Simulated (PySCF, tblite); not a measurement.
**C₂H₁₀Ge₂OSi: geometry, infrared bands and NMR shifts**

Aim: predict the infrared bands and NMR shifts of C₂H₁₀Ge₂OSi (`C[C@@H]1[O][GeH2][Ge@H]1[SiH3]`).

The runs use tblite 0.8.0 and PySCF 2.14.0, with density-fitted response routines of our own; the level of theory stands in each step. All values are computed, except where a source is named. Atoms count from 0, in the outputs and in this text.

## (1) The molecule as given

16 atoms, charge 0, multiplicity 1; geometry from: force field or distance geometry start.

Bonds of the start (Å): C0–C1 1.52, C1–O2 1.39, O2–Ge3 1.79, Ge3–Ge4 2.35, Ge4–Si5 2.27, Ge4–C1 1.93, C0–H6 1.11, C0–H7 1.09, C0–H8 1.10, C1–H9 1.13, Ge3–H10 1.53, Ge3–H11 1.54, Ge4–H12 1.53, Si5–H13 1.48, Si5–H14 1.47, Si5–H15 1.47.

## (2) Geometry optimisation with GFN2-xTB

What the job is given:

```
{"job": {"kind": "relax", "xc": "GFN2-xTB", "basis": "xTB"}, "charge": 0, "multiplicity": 1}
C     -1.997000    -1.020900    -0.431700
C     -1.029100    -0.284700     0.473700
O     -1.518300     1.003600     0.683700
Ge    -0.232400     2.173300     0.277000
Ge     0.558800     0.117500    -0.546800
Si     2.541100    -0.691900     0.211300
H     -2.700600    -0.324000    -0.940400
H     -1.433800    -1.559700    -1.200400
H     -2.546400    -1.738300     0.198200
H     -0.846400    -0.818800     1.453700
H      0.448700     2.766600     1.512400
H     -0.683600     3.167300    -0.805400
H      0.421600    -0.062800    -2.063200
H      3.496300     0.373800     0.586100
H      2.399400    -1.535800     1.411400
H      3.114100    -1.556100    -0.831100
```

Launch:

```bash
$ OMP_NUM_THREADS=1 python probes_run.py task.json out
```

The driver reads the jobs from task.json and runs them one after another.

Standard output:

```text
step      E/eV     max force
  0    -517.07673    2.037
  1    -517.25606    1.128
  2    -517.42414    0.765
  3    -517.48169    0.658
  4    -517.53860    0.702
  5    -517.57715    0.536
  6    -517.61383    0.562
  7    -517.64578    0.511
  8    -517.67572    0.423
  9    -517.70453    0.448
 10    -517.72746    0.371
 11    -517.74201    0.327
 12    -517.75112    0.250
 13    -517.75828    0.261
 14    -517.76555    0.214
 15    -517.77178    0.218
 16    -517.77634    0.167
 17    -517.78008    0.159
 18    -517.78384    0.154
 19    -517.78753    0.179
 20    -517.79037    0.133
 21    -517.79230    0.111
 22    -517.79400    0.119
 23    -517.79588    0.127
 24    -517.79799    0.117
 25    -517.80011    0.107
 26    -517.80192    0.104
 27    -517.80344    0.111
 28    -517.80503    0.106
 29    -517.80707    0.147
 30    -517.80977    0.185
 31    -517.81307    0.186
 32    -517.81662    0.202
 33    -517.82018    0.174
 34    -517.82401    0.163
 35    -517.82875    0.177
 36    -517.83451    0.160
 37    -517.83989    0.156
 38    -517.83948    0.302
 39    -517.84647    0.221
 40    -517.84922    0.164
 41    -517.85567    0.177
 42    -517.85816    0.177
 43    -517.86245    0.152
 44    -517.86489    0.107
 45    -517.86644    0.106
 46    -517.86799    0.120
 47    -517.87021    0.138
 48    -517.87244    0.117
 49    -517.87413    0.098
 50    -517.87541    0.092
 51    -517.87649    0.088
 52    -517.87754    0.077
 53    -517.87851    0.080
 54    -517.87942    0.094
 55    -517.88027    0.087
 56    -517.88096    0.077
 57    -517.88136    0.049
 58    -517.88160    0.035
 59    -517.88177    0.032
 60    -517.88191    0.031
 61    -517.88202    0.023
 62    -517.88211    0.022
 63    -517.88220    0.022
 64    -517.88228    0.025
 65    -517.88237    0.022
 66    -517.88244    0.023
 67    -517.88251    0.026
 68    -517.88261    0.028
 69    -517.88274    0.033
 70    -517.88290    0.036
 71    -517.88307    0.034
 72    -517.88322    0.029
 73    -517.88338    0.034
 74    -517.88355    0.042
 75    -517.88372    0.035
 76    -517.88386    0.030
 77    -517.88396    0.026
 78    -517.88406    0.028
 79    -517.88416    0.035
 80    -517.88428    0.033
 81    -517.88439    0.024
 82    -517.88447    0.020
 83    -517.88455    0.020
 84    -517.88462    0.020
 85    -517.88469    0.019
 86    -517.88473    0.012
 87    -517.88475    0.012
 88    -517.88476    0.013
 89    -517.88478    0.013
 90    -517.88481    0.013
 91    -517.88484    0.014
 92    -517.88487    0.012
 93    -517.88488    0.010
 94    -517.88490    0.012
 95    -517.88492    0.012
 96    -517.88494    0.016
 97    -517.88496    0.011
 98    -517.88498    0.009
```

The steps of the relaxation: (not every step is listed)

```
step  energy from step 0 (eV)  largest force (eV/Å)
   0                   0.0000                2.0375
   1                  -0.1793                1.1280
   2                  -0.3474                0.7647
   3                  -0.4050                0.6579
   4                  -0.4619                0.7016
   5                  -0.5004                0.5355
   6                  -0.5371                0.5617
   7                  -0.5690                0.5110
   8                  -0.5990                0.4226
  16                  -0.6996                0.1670
  24                  -0.7213                0.1172
  32                  -0.7399                0.2021
  40                  -0.7725                0.1642
  48                  -0.7957                0.1166
  56                  -0.8042                0.0766
  64                  -0.8056                0.0246
  72                  -0.8065                0.0292
  80                  -0.8075                0.0325
  88                  -0.8080                0.0135
  93                  -0.8081                0.0102
  94                  -0.8082                0.0116
  95                  -0.8082                0.0119
  96                  -0.8082                0.0155
  97                  -0.8082                0.0108
  98                  -0.8083                0.0095
```

Close pairs (by a distance rule), those that changed most:

```
   bond  before (Å)  after (Å)  change (Å)
 C1–Ge4       1.930      2.045      +0.115
Ge4–Si5       2.271      2.382      +0.110
Ge3–Ge4       2.352      2.447      +0.095
 O2–Ge3       1.785      1.819      +0.033
  C1–H9       1.131      1.100      -0.031
  C0–H6       1.113      1.090      -0.024
  C1–O2       1.394      1.413      +0.020
Si5–H13       1.479      1.463      -0.016
```

The next job starts from the end point, and lists it.

## (3) Vibrational analysis with GFN2-xTB

What the job is given:

```
{"job": {"kind": "ir", "xc": "GFN2-xTB", "basis": "xTB"}, "charge": 0, "multiplicity": 1}
C     -2.089147    -0.976487    -0.452264
C     -1.064272    -0.320401     0.458288
O     -1.478406     0.971718     0.854397
Ge    -0.275443     2.193896     0.249214
Ge     0.716804     0.074666    -0.465121
Si     2.838573    -0.798952     0.172538
H     -2.210978    -0.383633    -1.358322
H     -1.762313    -1.980945    -0.719815
H     -3.053222    -1.035350     0.050138
H     -0.943518    -0.938076     1.359931
H      0.111634     3.015631     1.490250
H     -1.096684     3.200495    -0.573593
H      0.477517    -0.052367    -1.990371
H      3.772059     0.286697     0.475201
H      2.674275    -1.640993     1.358332
H      3.375523    -1.606956    -0.920213
```

Standard output:

```text
mode    cm-1     km/mol
  1      27.2      0.02
  2      38.8      2.39
  3      56.0      3.42
  4      64.1      0.08
  5     202.0      1.83
  6     213.7      4.58
  7     219.6      3.41
  8     249.3      6.87
  9     298.5     12.80
 10     332.6      4.91
 11     416.3      3.89
 12     430.4     49.93
 13     441.9     17.83
 14     491.5    243.79
 15     506.3     69.20
 16     549.1     16.93
 17     586.4     21.29
 18     604.4    379.89
 19     639.1    193.89
 20     758.5    591.96
 21     772.7    117.12
 22     773.5    124.20
 23     837.8    420.10
 24     914.9    108.52
 25     986.2     16.21
 26    1076.7     84.11
 27    1090.9     32.87
 28    1194.6     38.84
 29    1305.6      5.80
 30    1391.8      8.14
 31    1467.6      0.68
 32    1493.1      6.02
 33    1659.5    395.09
 34    1683.3    620.05
 35    1765.7    899.04
 36    2247.9    121.00
 37    2255.0    309.90
 38    2273.3    294.07
 39    2831.7     83.83
 40    2996.9     20.54
 41    3000.0     38.50
 42    3014.6     29.77
```

Which atoms move in the most intense modes:

```
cm⁻¹  km/mol                         atoms
 604   379.9                      H12 76 %
 758   592.0  H13 30 %, H14 30 %, H15 25 %
 838   420.1            H10 48 %, H11 46 %
1660   395.1  H12 56 %, H10 25 %, H11 17 %
1683   620.0  H12 41 %, H11 36 %, H10 22 %
1766   899.0            H10 52 %, H11 45 %
2255   309.9            H13 53 %, H14 42 %
2273   294.1                      H15 93 %
```

## (4) Shielding tensors: PBE0/pcSseg-1

Settings changed since step 3:

```diff
@@ -1,2 +1,2 @@
-{"job": {"kind": "ir", "xc": "GFN2-xTB", "basis": "xTB"}, "charge": 0, "multiplicity": 1}
+{"job": {"kind": "nmr", "xc": "PBE0", "basis": "pcSseg-1"}, "charge": 0, "multiplicity": 1}
 C     -2.089147    -0.976487    -0.452264
```

Method: GIAO PBE0/pcSseg-1 NMR shielding, non-relativistic, gas phase.

Standard output:

```text
coarse grid: 61504 points
cycle   1  E = -4599.4601537643  dE = -9.082e-01  |g| = 1.387e+00  |ddm| = 3.766e+00
cycle   2  E = -4598.8104822455  dE =  6.497e-01  |g| = 2.188e+00  |ddm| = 2.647e+00
cycle   3  E = -4599.5889803468  dE = -7.785e-01  |g| = 5.508e-01  |ddm| = 2.397e+00
cycle   4  E = -4599.6457102402  dE = -5.673e-02  |g| = 1.036e-01  |ddm| = 4.844e-01
cycle   5  E = -4599.6469236874  dE = -1.213e-03  |g| = 2.562e-02  |ddm| = 1.037e-01
cycle   6  E = -4599.6470718289  dE = -1.481e-04  |g| = 6.718e-03  |ddm| = 3.916e-02
cycle   7  E = -4599.6470841288  dE = -1.230e-05  |g| = 1.948e-03  |ddm| = 9.413e-03
cycle   8  E = -4599.6470849239  dE = -7.951e-07  |g| = 5.404e-04  |ddm| = 2.197e-03
final grid: 125352 points
cycle   9  E = -4599.6471705192  dE =  1.225e-08  |g| = 7.890e-04  |ddm| = 2.036e-03
cycle  10  E = -4599.6471703564  dE =  1.628e-07  |g| = 1.153e-03  |ddm| = 1.640e-03
cycle  11  E = -4599.6471706566  dE = -3.002e-07  |g| = 4.965e-05  |ddm| = 9.625e-04
cycle  12  E = -4599.6471706572  dE = -5.257e-10  |g| = 1.032e-05  |ddm| = 5.530e-05
converged SCF energy = -4599.6471706572

GIAO shielding tensors (ppm)
atom      isotropic    diamagn.    paramagn.     s11        s22        s33       span
  0 C      155.707     248.383     -92.677    138.003    149.354    179.763     41.760
  1 C       97.135     246.813    -149.678     49.376     93.216    148.812     99.436
  2 O      228.695     403.697    -175.002    137.379    192.550    356.157    218.779
  3 Ge    1328.146    2756.744   -1428.598   1189.836   1210.597   1584.004    394.168
  4 Ge    1409.731    2759.479   -1349.748   1148.236   1388.365   1692.591    544.355
  5 Si     456.837     879.415    -422.578    449.125    449.997    471.389     22.264
  6 H       29.740      31.053      -1.313     26.132     30.129     32.957      6.825
  7 H       30.619      30.442       0.177     26.435     28.677     36.745     10.310
  8 H       29.802      28.799       1.002     25.838     26.890     36.676     10.838
  9 H       26.396      32.099      -5.703     24.530     24.758     29.900      5.370
 10 H       25.583      28.710      -3.127     19.804     21.113     35.831     16.027
 11 H       25.242      28.543      -3.301     18.893     21.164     35.671     16.778
 12 H       26.024      30.745      -4.721     20.958     22.715     34.398     13.441
 13 H       27.792      27.758       0.034     23.853     25.929     33.593      9.741
 14 H       27.696      28.205      -0.509     23.911     25.932     33.243      9.332
 15 H       27.928      27.874       0.054     23.578     25.918     34.288     10.710
```

Run time: 68 s. Hardware: 1 thread of Arm Neoverse N1, shared host; peak memory 0.92 GiB.

The references, computed at this level on geometries of the same kind, shield at (ppm): 1H TMS 31.72, 13C TMS 186.9, 29Si TMS 349.2, 17O H2O 336.1, 73Ge GeMe4 1331. Their shielding less the atom's gives the shift. The references are single molecules in the gas phase, so shifts against H2O, NH3, PH3, H3PO4 or CFCl3 are not on the usual liquid scales and can be off by tens of ppm. Atoms listed in one row are averaged.

```
        atoms                                                        environment  σ (ppm)  δ (ppm)
           C1                                          sp3 CH bonded to Ge and O     97.1     89.8
           C0                                                      methyl carbon    155.7     31.2
          H11      hydrogen on a germanium bonded to Ge, O, in a 4-membered ring    25.24     6.47
          H10      hydrogen on a germanium bonded to Ge, O, in a 4-membered ring    25.58     6.13
          H12  hydrogen on a germanium bonded to C, Ge, Si, in a 4-membered ring    26.02     5.69
           H9                           hydrogen on an sp3 CH bonded to Ge and O    26.40     5.32
H13, H14, H15                                 hydrogen on a silicon bonded to Ge    27.81     3.91
   H6, H7, H8                                        hydrogen on a methyl carbon    30.05     1.66
           O2                       oxygen bonded to C, Ge, in a 4-membered ring    228.7    107.4
          Ge3               germanium bonded to Ge, O, 2 H, in a 4-membered ring     1328        3
          Ge4             germanium bonded to C, Ge, Si, H, in a 4-membered ring     1410      -79
          Si5                                          silicon bonded to Ge, 3 H    456.8   -107.7
```

Charges from the same density, by scheme (e):

```
atoms  Mulliken    IAO  Hirshfeld  ESP fit
   C0     -0.20  -0.42      -0.13    -0.48
   C1     -0.11  -0.07      -0.03     0.41
   O2     -0.67  -0.63      -0.26    -0.47
  Ge3      0.48   0.57       0.30     0.26
  Ge4     -0.20   0.17       0.17    -0.08
  Si5      0.41   0.33       0.23     0.32
```

Mayer bond orders: C0–C1 1.01, C1–O2 0.90, O2–Ge3 0.79, Ge3–Ge4 0.90, Ge4–Si5 0.86, Ge4–C1 0.88.

Ring of atoms C1, O2, Ge3, Ge4: NICS(0) 0.3, NICS(1) 0.4, NICS(1)zz 8.6 ppm (means of both faces).

## (5) Results

| quantity | value |
| --- | --- |
| strongest single infrared mode (GFN2-xTB) | 1766 cm⁻¹, 899 km/mol |
| zero-point energy (GFN2-xTB) | 63.1 kcal/mol |
| 13C shifts against TMS (PBE0/pcSseg-1) | 89.8, 31.2 ppm |
| 1H shifts against TMS (PBE0/pcSseg-1, means over atoms taken as alike) | 6.47, 6.13, 5.69, 5.32, 3.91, 1.66 ppm |
| 17O shifts against H2O (PBE0/pcSseg-1) | 107.4 ppm |
| 73Ge shifts against GeMe4 (PBE0/pcSseg-1) | 3, -79 ppm |
| 29Si shifts against TMS (PBE0/pcSseg-1) | -107.7 ppm |

In words: The optimisation took 98 steps and gained 0.808 eV; among the close pairs (by a distance rule), C1–Ge4 changed most, from 1.930 to 2.045 Å. No mode is imaginary among the 42: a minimum at this level. The strongest single mode, at 1766 cm⁻¹, moves mainly H10 and H11. Unscaled tight-binding wavenumbers are off by several per cent, some by more. Its intensities can rank the bands wrongly. The most deshielded carbon is C1 (sp3 CH bonded to Ge and O), at 89.8 ppm: pulled downfield by the heteroatom. At PBE0/pcSseg-1: Shielding is most anisotropic at Ge4 (span 544 ppm, paramagnetic term -1350 ppm). Spin-orbit coupling is left out, which matters for shieldings and couplings at and beside the heavy atoms.
